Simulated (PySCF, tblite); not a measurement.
# C₆H₁₀P₂Se: geometry, infrared bands and NMR shifts

What infrared bands and NMR shifts should C₆H₁₀P₂Se (`C#CC[P@](C)(=[Se])C(=C)P`) show?

Programs: tblite 0.8.0 and PySCF 2.14.0, with density-fitted response routines of our own. Each step states its level of theory. These are calculated values for one molecule in the gas phase, unless marked as measured. Atoms count from 0, in the outputs and in this text.

**1. Starting geometry**

19 atoms, charge 0, multiplicity 1; geometry from: force field or distance geometry start.

Bonds of the start (Å): C0–C1 1.20, C1–C2 1.46, C2–P3 1.82, P3–C4 1.79, P3–Se5 2.08, P3–C6 1.79, C6–C7 1.35, C6–P8 1.82, C0–H9 1.05, C2–H10 1.09, C2–H11 1.12, C4–H12 1.12, C4–H13 1.11, C4–H14 1.09, C7–H15 1.08, C7–H16 1.08, P8–H17 1.44, P8–H18 1.44.

**2. Relaxing the molecule with GFN2-xTB**

Job settings and geometry (Å):

```
{"job": {"kind": "relax", "xc": "GFN2-xTB", "basis": "xTB"}, "charge": 0, "multiplicity": 1}
C      2.911500    -1.263800     0.901800
C      2.170000    -0.316000     0.884400
C      1.277000     0.843700     0.861600
P      0.067500     0.757400    -0.492900
C      0.582300    -0.329500    -1.813100
Se    -0.524900     2.583500    -1.299700
C     -1.477200     0.256800     0.252900
C     -1.906100     0.988500     1.308800
P     -2.462300    -1.160800    -0.324000
H      3.541700    -2.103500     0.898800
H      1.917500     1.719600     0.723500
H      0.701800     0.899200     1.816800
H      0.353300     0.202900    -2.770000
H      0.119800    -1.334800    -1.798800
H      1.667200    -0.442700    -1.779500
H     -2.837400     0.725200     1.794000
H     -1.345300     1.838000     1.683100
H     -1.989500    -1.732700    -1.554900
H     -2.776900    -2.121700     0.699700
```

On the command line:

```console
OMP_NUM_THREADS=1 python probes_run.py task.json out
```

The driver reads the jobs from task.json and runs them one after another.

What it wrote:

```text
step      E/eV     max force
  0    -707.92066    2.476
  1    -708.22793    2.423
  2    -708.56903    7.298
  3    -708.82871    5.579
  4    -709.02557    0.850
  5    -709.09151    0.615
  6    -709.14708    0.557
  7    -709.16895    0.556
  8    -709.19624    0.362
  9    -709.20499    0.265
 10    -709.21579    0.271
 11    -709.22693    0.336
 12    -709.24020    0.394
 13    -709.25125    0.271
 14    -709.26027    0.234
 15    -709.26706    0.216
 16    -709.27165    0.169
 17    -709.27482    0.123
 18    -709.27700    0.105
 19    -709.27868    0.088
 20    -709.28040    0.092
 21    -709.28238    0.096
 22    -709.28459    0.105
 23    -709.28695    0.127
 24    -709.28936    0.124
 25    -709.29183    0.109
 26    -709.29461    0.124
 27    -709.29786    0.167
 28    -709.30139    0.176
 29    -709.30495    0.131
 30    -709.30873    0.150
 31    -709.31325    0.167
 32    -709.31857    0.215
 33    -709.32393    0.217
 34    -709.32882    0.170
 35    -709.33371    0.160
 36    -709.33902    0.224
 37    -709.34377    0.429
 38    -709.35326    0.337
 39    -709.36373    0.233
 40    -709.36930    0.178
 41    -709.37613    0.190
 42    -709.38047    0.202
 43    -709.38600    0.163
 44    -709.39040    0.126
 45    -709.39575    0.133
 46    -709.39756    0.120
 47    -709.40192    0.098
 48    -709.40478    0.107
 49    -709.40757    0.106
 50    -709.40946    0.097
 51    -709.41156    0.110
 52    -709.41465    0.144
 53    -709.41989    0.146
 54    -709.42766    0.190
 55    -709.43283    0.198
 56    -709.43794    0.177
 57    -709.44351    0.184
 58    -709.44821    0.197
 59    -709.45353    0.200
 60    -709.45985    0.159
 61    -709.47175    0.212
 62    -709.47974    0.234
 63    -709.49345    0.240
 64    -709.50344    0.148
 65    -709.49721    0.663
 66    -709.50947    0.137
 67    -709.51184    0.128
 68    -709.52215    0.156
 69    -709.52492    0.123
 70    -709.53002    0.109
 71    -709.53231    0.106
 72    -709.53385    0.086
 73    -709.53509    0.095
 74    -709.53646    0.091
 75    -709.53784    0.110
 76    -709.53920    0.101
 77    -709.54052    0.109
 78    -709.54132    0.079
 79    -709.54277    0.091
 80    -709.54390    0.080
 81    -709.54480    0.097
 82    -709.54549    0.098
 83    -709.54631    0.069
 84    -709.54724    0.053
 85    -709.54810    0.064
 86    -709.54878    0.064
 87    -709.54943    0.059
 88    -709.55029    0.068
 89    -709.55145    0.090
 90    -709.55263    0.080
 91    -709.55356    0.064
 92    -709.55439    0.067
 93    -709.55546    0.089
 94    -709.55717    0.138
 95    -709.55959    0.146
 96    -709.56185    0.101
 97    -709.56329    0.085
 98    -709.56434    0.078
 99    -709.56545    0.078
100    -709.56681    0.071
101    -709.56755    0.131
102    -709.56901    0.084
103    -709.56992    0.064
104    -709.57156    0.071
105    -709.57221    0.096
106    -709.57258    0.265
107    -709.57305    0.116
108    -709.57334    0.053
109    -709.57378    0.043
110    -709.57466    0.117
111    -709.57599    0.140
112    -709.57776    0.094
113    -709.57905    0.086
114    -709.58017    0.081
115    -709.58137    0.088
116    -709.58244    0.076
117    -709.58380    0.090
118    -709.58507    0.065
119    -709.58627    0.089
120    -709.58706    0.080
121    -709.58839    0.065
122    -709.58970    0.061
123    -709.59106    0.066
124    -709.59215    0.067
125    -709.59291    0.194
126    -709.59377    0.065
127    -709.59452    0.064
128    -709.59545    0.129
129    -709.59701    0.099
130    -709.59924    0.096
131    -709.60064    0.091
132    -709.60141    0.095
133    -709.60198    0.118
134    -709.60270    0.119
135    -709.60337    0.075
136    -709.60384    0.055
137    -709.60418    0.052
138    -709.60452    0.057
139    -709.60492    0.055
140    -709.60527    0.039
141    -709.60559    0.041
142    -709.60591    0.040
143    -709.60631    0.040
144    -709.60673    0.047
145    -709.60716    0.056
146    -709.60767    0.060
147    -709.60832    0.064
148    -709.60890    0.059
149    -709.60935    0.042
150    -709.60977    0.043
151    -709.61014    0.041
152    -709.61056    0.043
153    -709.61092    0.051
154    -709.61117    0.046
155    -709.61139    0.034
156    -709.61167    0.045
157    -709.61207    0.055
158    -709.61258    0.050
159    -709.61299    0.045
160    -709.61325    0.054
161    -709.61347    0.048
162    -709.61372    0.040
163    -709.61396    0.035
164    -709.61418    0.027
165    -709.61438    0.033
166    -709.61458    0.033
167    -709.61477    0.033
168    -709.61491    0.026
169    -709.61502    0.027
170    -709.61517    0.034
171    -709.61543    0.038
172    -709.61589    0.056
173    -709.61649    0.056
174    -709.61699    0.038
175    -709.61730    0.033
176    -709.61748    0.032
177    -709.61760    0.024
178    -709.61769    0.016
179    -709.61774    0.015
180    -709.61778    0.014
181    -709.61782    0.014
182    -709.61787    0.012
183    -709.61792    0.011
184    -709.61795    0.013
185    -709.61799    0.023
186    -709.61805    0.028
187    -709.61814    0.036
188    -709.61824    0.033
189    -709.61834    0.029
190    -709.61846    0.025
191    -709.61861    0.029
192    -709.61882    0.035
193    -709.61910    0.047
194    -709.61942    0.059
195    -709.61979    0.054
196    -709.62016    0.041
197    -709.62049    0.048
198    -709.62077    0.054
199    -709.62101    0.075
200    -709.62125    0.042
201    -709.62153    0.038
202    -709.62205    0.069
203    -709.62238    0.067
204    -709.62287    0.058
205    -709.62343    0.069
206    -709.62382    0.070
207    -709.62415    0.073
208    -709.62447    0.044
209    -709.62478    0.047
210    -709.62501    0.058
211    -709.62515    0.046
212    -709.62527    0.038
213    -709.62532    0.122
214    -709.62555    0.029
215    -709.62565    0.031
216    -709.62576    0.048
217    -709.62581    0.038
218    -709.62584    0.018
219    -709.62588    0.014
220    -709.62592    0.026
221    -709.62598    0.027
222    -709.62604    0.035
223    -709.62609    0.014
224    -709.62614    0.011
225    -709.62616    0.013
226    -709.62617    0.010
```

Hardware: 1 thread of Intel Xeon 6975P-C, shared host.

The steps of the relaxation: (not every step is listed)

```
step  energy from step 0 (eV)  largest force (eV/Å)
   0                   0.0000                2.4764
   1                  -0.3073                2.4229
   2                  -0.6484                7.2979
   3                  -0.9081                5.5787
   4                  -1.1049                0.8503
   5                  -1.1708                0.6150
   6                  -1.2264                0.5571
   7                  -1.2483                0.5564
   8                  -1.2756                0.3624
  29                  -1.3843                0.1309
  50                  -1.4888                0.0974
  71                  -1.6117                0.1061
  92                  -1.6337                0.0666
 113                  -1.6584                0.0865
 134                  -1.6820                0.1186
 155                  -1.6907                0.0344
 176                  -1.6968                0.0317
 197                  -1.6998                0.0484
 218                  -1.7052                0.0180
 221                  -1.7053                0.0275
 222                  -1.7054                0.0353
 223                  -1.7054                0.0143
 224                  -1.7055                0.0114
 225                  -1.7055                0.0126
 226                  -1.7055                0.0099
```

Distances of close pairs at the start and the end, largest changes first:

```
  bond  before (Å)  after (Å)  change (Å)
P8–H18       1.439      1.392      -0.047
 P3–C6       1.787      1.831      +0.044
P8–H17       1.437      1.393      -0.044
 P3–C4       1.786      1.827      +0.041
 C2–P3       1.818      1.856      +0.038
C4–H12       1.119      1.090      -0.028
 C6–C7       1.354      1.328      -0.026
 C1–C2       1.464      1.438      -0.026
```

The final coordinates are the input of the step that follows.

**3. Vibrational analysis with GFN2-xTB**

Job settings and geometry (Å):

```
{"job": {"kind": "ir", "xc": "GFN2-xTB", "basis": "xTB"}, "charge": 0, "multiplicity": 1}
C      2.141890    -1.774058     0.890547
C      1.845909    -0.616081     0.806784
C      1.475018     0.766710     0.673927
P      0.056375     1.055243    -0.486920
C      0.486216     0.113205    -1.992426
Se    -0.240492     3.098149    -0.809888
C     -1.356908     0.155124     0.251378
C     -2.219427     0.844906     0.988923
P     -1.585727    -1.595887    -0.229911
H      2.417452    -2.781997     0.985462
H      2.307823     1.357386     0.274098
H      1.184089     1.192724     1.640859
H     -0.370892     0.139022    -2.665995
H      0.745564    -0.917799    -1.751452
H      1.327982     0.613878    -2.472174
H     -3.096220     0.395513     1.428507
H     -2.076000     1.902308     1.161619
H     -0.526457    -2.074462     0.538508
H     -2.525999    -1.864634     0.760694
```

What it wrote:

```text
mode    cm-1     km/mol
  1      18.8      1.73
  2      59.6      1.57
  3      88.6      1.74
  4     118.9      1.89
  5     143.3      2.61
  6     154.5      1.94
  7     166.4      8.98
  8     170.7      2.51
  9     197.6      1.02
 10     206.2      2.97
 11     227.2      3.75
 12     292.6      0.74
 13     329.5      4.40
 14     345.2      0.69
 15     386.5     12.40
 16     483.0     26.51
 17     566.7     28.58
 18     628.4     40.46
 19     639.9     36.17
 20     655.7     26.85
 21     706.2     25.57
 22     743.9     25.00
 23     755.5     32.75
 24     782.0     49.06
 25     836.5      0.64
 26     845.0    126.28
 27     855.8     57.83
 28     867.7     31.03
 29     910.0     28.03
 30    1002.0     28.55
 31    1074.6      0.86
 32    1082.2      4.57
 33    1109.8     15.91
 34    1176.7     48.34
 35    1299.8     16.53
 36    1378.1     13.79
 37    1379.5      6.42
 38    1397.2      5.22
 39    1414.4      3.35
 40    1626.4      3.32
 41    2278.5     36.04
 42    2281.3     36.16
 43    2338.6    109.63
 44    2906.7      4.54
 45    2920.2     10.11
 46    2977.0      6.48
 47    2989.2      7.04
 48    2992.4      7.30
 49    3055.0      2.50
 50    3093.4     18.14
 51    3395.1     12.87
```

Which atoms move in the most intense modes:

```
cm⁻¹  km/mol                                  atoms
 628    40.5                       H9 51 %, C2 11 %
 640    36.2                       H9 67 %, C0 10 %
 782    49.1    P3 27 %, C2 16 %, C4 15 %, H11 14 %
 845   126.3  H13 44 %, C4 17 %, H12 14 %, H14 12 %
 856    57.8  H14 23 %, H18 20 %, H12 18 %, C4 11 %
1177    48.3            C2 33 %, H11 32 %, H10 31 %
2281    36.2                     H17 57 %, H18 28 %
2339   109.6                     H18 65 %, H17 32 %
```

**4. NMR shieldings: PBE0/pcSseg-1**

Settings changed since step 3:

```diff
@@ -1,2 +1,2 @@
-{"job": {"kind": "ir", "xc": "GFN2-xTB", "basis": "xTB"}, "charge": 0, "multiplicity": 1}
+{"job": {"kind": "nmr", "xc": "PBE0", "basis": "pcSseg-1"}, "charge": 0, "multiplicity": 1}
 C      2.141890    -1.774058     0.890547
```

Level: GIAO PBE0/pcSseg-1 NMR shielding, non-relativistic, gas phase.

What it wrote:

```text
coarse grid: 75960 points
cycle   1  E = -3317.6229241558  dE =  2.094e-01  |g| = 7.812e-01  |ddm| = 4.505e+00
cycle   2  E = -3317.6000557773  dE =  2.287e-02  |g| = 6.236e-01  |ddm| = 1.795e+00
cycle   3  E = -3317.6678006632  dE = -6.774e-02  |g| = 3.443e-01  |ddm| = 1.366e+00
cycle   4  E = -3317.6976855881  dE = -2.988e-02  |g| = 8.870e-02  |ddm| = 4.938e-01
cycle   5  E = -3317.6993718392  dE = -1.686e-03  |g| = 3.214e-02  |ddm| = 8.927e-02
cycle   6  E = -3317.6995860093  dE = -2.142e-04  |g| = 9.076e-03  |ddm| = 3.216e-02
cycle   7  E = -3317.6996065480  dE = -2.054e-05  |g| = 2.604e-03  |ddm| = 1.232e-02
cycle   8  E = -3317.6996080948  dE = -1.547e-06  |g| = 8.876e-04  |ddm| = 3.293e-03
final grid: 157896 points
cycle   9  E = -3317.6996735286  dE =  2.399e-07  |g| = 1.376e-03  |ddm| = 3.603e-03
cycle  10  E = -3317.6996726536  dE =  8.750e-07  |g| = 2.301e-03  |ddm| = 4.698e-03
cycle  11  E = -3317.6996740279  dE = -1.374e-06  |g| = 3.107e-04  |ddm| = 2.784e-03
cycle  12  E = -3317.6996740521  dE = -2.418e-08  |g| = 5.509e-05  |ddm| = 2.682e-04
cycle  13  E = -3317.6996740527  dE = -6.203e-10  |g| = 1.164e-05  |ddm| = 5.290e-05
converged SCF energy = -3317.6996740527

GIAO shielding tensors (ppm)
atom      isotropic    diamagn.    paramagn.     s11        s22        s33       span
  0 C      105.551     258.328    -152.777     35.518     38.695    242.438    206.920
  1 C      102.517     263.130    -160.612      6.959     11.680    288.913    281.955
  2 C      150.720     254.251    -103.531    129.537    143.236    179.386     49.849
  3 P      280.130     964.491    -684.362    185.938    233.605    420.846    234.907
  4 C      162.663     254.548     -91.885    147.024    159.598    181.365     34.341
  5 Se    2102.092    3000.379    -898.287   1868.157   2170.084   2268.035    399.878
  6 C       38.052     271.859    -233.808    -68.830     27.330    155.654    224.485
  7 C       36.969     251.450    -214.481    -83.029     40.557    153.378    236.408
  8 P      458.720     967.331    -508.612    381.909    399.225    595.025    213.115
  9 H       29.965      34.297      -4.332     24.612     25.228     40.054     15.443
 10 H       28.598      28.375       0.223     22.858     30.186     32.750      9.892
 11 H       28.640      29.645      -1.005     24.207     29.637     32.077      7.870
 12 H       29.715      29.596       0.120     26.625     27.360     35.161      8.536
 13 H       28.847      31.648      -2.801     24.680     27.327     34.535      9.855
 14 H       30.012      29.321       0.691     25.934     28.235     35.868      9.934
 15 H       24.775      30.946      -6.171     21.323     24.108     28.893      7.570
 16 H       24.412      31.419      -7.007     19.070     23.497     30.668     11.598
 17 H       26.995      31.137      -4.142     20.196     28.027     32.763     12.566
 18 H       27.692      31.424      -3.731     22.908     26.022     34.147     11.238
```

Wall time 83 s (1 thread of Intel Xeon 6975P-C, shared host); peak memory 1.2 GiB.

The references, computed at this level on geometries of the same kind, shield at (ppm): ¹H TMS 31.72, ¹³C TMS 186.9, ³¹P H3PO4 318.4, ⁷⁷Se Me2Se 1758. Their shielding less the atom's gives the shift. The references are single molecules in the gas phase, so shifts against H2O, NH3, PH3, H3PO4 or CFCl3 are not on the usual liquid scales and can be off by tens of ppm. Atoms listed in one row are averaged.

```
        atoms                                    environment  σ (ppm)  δ (ppm)
           C7                           terminal =CH2 carbon     37.0    150.0
           C6                fully substituted alkene carbon     38.1    148.9
           C1                                  alkyne carbon    102.5     84.4
           C0                         terminal alkyne carbon    105.6     81.4
           C2                propargylic sp3 CH2 bonded to P    150.7     36.2
           C4                      methyl carbon bonded to P    162.7     24.3
          H16             hydrogen on a terminal =CH2 carbon    24.41     7.31
          H15             hydrogen on a terminal =CH2 carbon    24.77     6.94
     H17, H18           hydrogen on a phosphorus bonded to C    27.34     4.37
          H10  hydrogen on a propargylic sp3 CH2 bonded to P    28.60     3.12
          H11  hydrogen on a propargylic sp3 CH2 bonded to P    28.64     3.08
H12, H13, H14        hydrogen on a methyl carbon bonded to P    29.52     2.19
           H9           hydrogen on a terminal alkyne carbon    29.96     1.75
           P3                   phosphorus bonded to 3 C, Se    280.1     38.2
           P8                    phosphorus bonded to C, 2 H    458.7   -140.3
          Se5                           selenium bonded to P     2102     -344
```

The run also stored atomic charges by several schemes (e):

```
atoms  Mulliken    IAO  Hirshfeld  ESP fit
   C0     -0.35  -0.25      -0.10    -0.67
   C1      0.16  -0.03      -0.03     0.48
   C2     -0.24  -0.49      -0.09    -0.93
   P3      0.43   1.03       0.33     0.27
   C4     -0.41  -0.65      -0.16    -0.78
  Se5     -0.41  -0.57      -0.31    -0.31
   C6     -0.71  -0.42      -0.10     0.16
   C7      0.00  -0.27      -0.08    -0.36
   P8      0.19   0.21       0.09    -0.22
```

Mayer bond orders: C0–C1 2.52, C1–C2 1.06, C2–P3 0.89, P3–C4 0.99, P3–Se5 1.60, P3–C6 0.81, C6–C7 1.95, C6–P8 0.93.

Orbitals, density, ELF and potential are computed afterwards from the orbital file.

Frontier orbitals at PBE0/pcSseg-1, with the share of their density that lies nearest to each atom:

```
orbital  energy (eV)                                                  lies on
   HOMO        -6.10                                                 Se5 81 %
   LUMO        -1.13  C6, C7 about 28 % each; H15, H16 about 8 % each; P3 7 %
```

ELF in a plane through or near 5 of the atoms.

Values, 10 rows by 14 columns:
```
0.00 0.00 0.00 0.00 0.00 0.00 0.00 0.00 0.00 0.00 0.00 0.00 0.00 0.00
0.00 0.00 0.00 0.00 0.00 0.00 0.00 0.00 0.00 0.00 0.00 0.00 0.00 0.00
0.00 0.00 0.02 0.92 0.75 0.04 0.00 0.03 0.01 0.03 0.00 0.00 0.00 0.00
0.00 0.00 0.09 0.92 0.56 0.69 0.06 0.12 0.03 0.02 0.03 0.21 0.00 0.00
0.00 0.00 0.16 0.66 0.88 0.48 0.33 0.06 0.64 0.65 0.96 1.00 0.39 0.00
0.00 0.00 0.01 0.16 0.37 0.75 0.71 0.42 0.47 0.57 0.62 0.26 0.01 0.00
0.00 0.00 0.00 0.00 0.68 0.78 0.64 0.43 0.51 0.06 0.72 0.21 0.00 0.00
0.00 0.00 0.00 0.00 0.02 0.02 0.34 0.52 0.21 0.85 0.40 0.00 0.00 0.00
0.00 0.00 0.00 0.00 0.00 0.04 0.70 0.84 0.65 0.67 0.22 0.00 0.00 0.00
0.00 0.00 0.00 0.00 0.00 0.00 0.03 0.16 0.09 0.02 0.00 0.00 0.00 0.00
```
The map spans 11.8 Å across and 11.3 Å up, centred on the molecule. Atoms in the plane (x, y in Å): C0 (-2.3, 1.6), C1 (-1.8, 0.6), C7 (2.5, 0.1), H9 (-2.9, 2.5), H15 (3.3, 0.8).

On the surface of density 0.002 e/bohr³ the electrostatic potential runs from -1.29 V near Se5 to 1.55 V near H9.

**5. Outcome**

```
                                                              quantity                                         value
                             strongest single infrared mode (GFN2-xTB)                          845 cm⁻¹, 126 km/mol
                                          zero-point energy (GFN2-xTB)                                 83.4 kcal/mol
                                ¹³C shifts against TMS (PBE0/pcSseg-1)      150.0, 148.9, 84.4, 81.4, 36.2, 24.3 ppm
¹H shifts against TMS (PBE0/pcSseg-1, means over atoms taken as alike)  7.31, 6.94, 4.37, 3.12, 3.08, 2.19, 1.75 ppm
                              ³¹P shifts against H3PO4 (PBE0/pcSseg-1)                              38.2, -140.3 ppm
                             ⁷⁷Se shifts against Me2Se (PBE0/pcSseg-1)                                      -344 ppm
                                 surface potential, least and greatest                            -1.29 V and 1.55 V
```

In words: The optimisation took 226 steps and gained 1.706 eV; among the close pairs (by a distance rule), P8–H18 changed most, from 1.439 to 1.392 Å. No mode is imaginary among the 51: a minimum at this level. The strongest single mode, at 845 cm⁻¹, is spread over several atoms, H13, C4, H12, H14 among them. Unscaled tight-binding wavenumbers are off by several per cent, some by more. Its intensities can rank the bands wrongly. C7 (terminal =CH2 carbon) lies farthest downfield among carbon, at 150.0 ppm; an sp2 carbon of a C=C bond. At PBE0/pcSseg-1: The widest tensor belongs to Se5: span 400 ppm, with a paramagnetic part of -898 ppm. By nearest atom (PBE0/pcSseg-1), the HOMO sits on Se5 81 % and the LUMO on C6, C7 about 28 % each; H15, H16 about 8 % each. Spin-orbit coupling is left out, which matters for shieldings and couplings at and beside the heavy atoms.
